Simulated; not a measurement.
# IrSe2: the cost of one run

Method: DFT PBE+D3(BJ), scalar-relativistic, plane waves, PAW.

## Step 1: Starting point

It takes space group P-6m2 (No. 187, hexagonal). Conventional cell: a = 3.379 Å, b = 3.379 Å, c = 21.172 Å, α = 90.00°, β = 90.00°, γ = 120.00°. Ir (site symmetry -6m2) has 6 Se at 2.51 Å as nearest neighbours. Se (site symmetry 3m) has 3 Ir at 2.51 Å as nearest neighbours.

As a file:

```xyz
3
Lattice="3.3789 0.0000 0.0000 -1.6894 2.9262 0.0000 0.0000 0.0000 21.1722" Properties=species:S:1:pos:R:3 pbc="T T T"
Ir    0.0000    0.0000   10.5861
Se    0.0000    1.9508   12.1722
Se    0.0000    1.9508    9.0000
```

Free-standing sheet.

## Step 2: Relaxing the sheet and its cell in the plane

File input.yaml:

```yaml
crystal:
  lattice:
    - [3.37886696, 0.0, 0.0]
    - [-1.68943348, 2.92618462, 0.0]
    - [0.0, 0.0, 21.1721539567]
  atoms:
    - { symbol: Ir, position: [0.0, 0.0, 0.5], spin: 1.0 }
    - { symbol: Se, position: [0.33333333, 0.66666667, 0.5749133499] }
    - { symbol: Se, position: [0.33333333, 0.66666667, 0.4250866501] }
basis:
  ecutwfc: 420.0
  fft_grid_basis: typed
kpoints:
  mp_grid: { grid: [12, 12, 1] }
hamiltonian:
  xc: pbe
  dispersion: d3bj
  pseudopotentials: { kind: paw }
scf:
  occupations: { method: gaussian, width: 0.05 }
output:
  forces: true
  eigenvalues: true
  populations: true
  stress: true
efield:
  axis: 3
  dipole_correction: true
  ramp_width: 0.04
magnetization:
  spin_polarized: true
relax:
  adjacent_minimum: "off"
  f_tol: 0.02
  max_steps: 60
  cell: { fix: [c, alpha, beta], stress_tol: 0.05 }
```

On the command line:

```
$ dft run input.yaml --threads 1 --pin off --max-ram 2211MiB --backend cpu --events-out ev --progress --plain --runs-dir out
```

What time and memory should one allow on 1 thread of Arm Neoverse V1, shared host?

About 3.6 min, with a peak of 0.52 GiB.
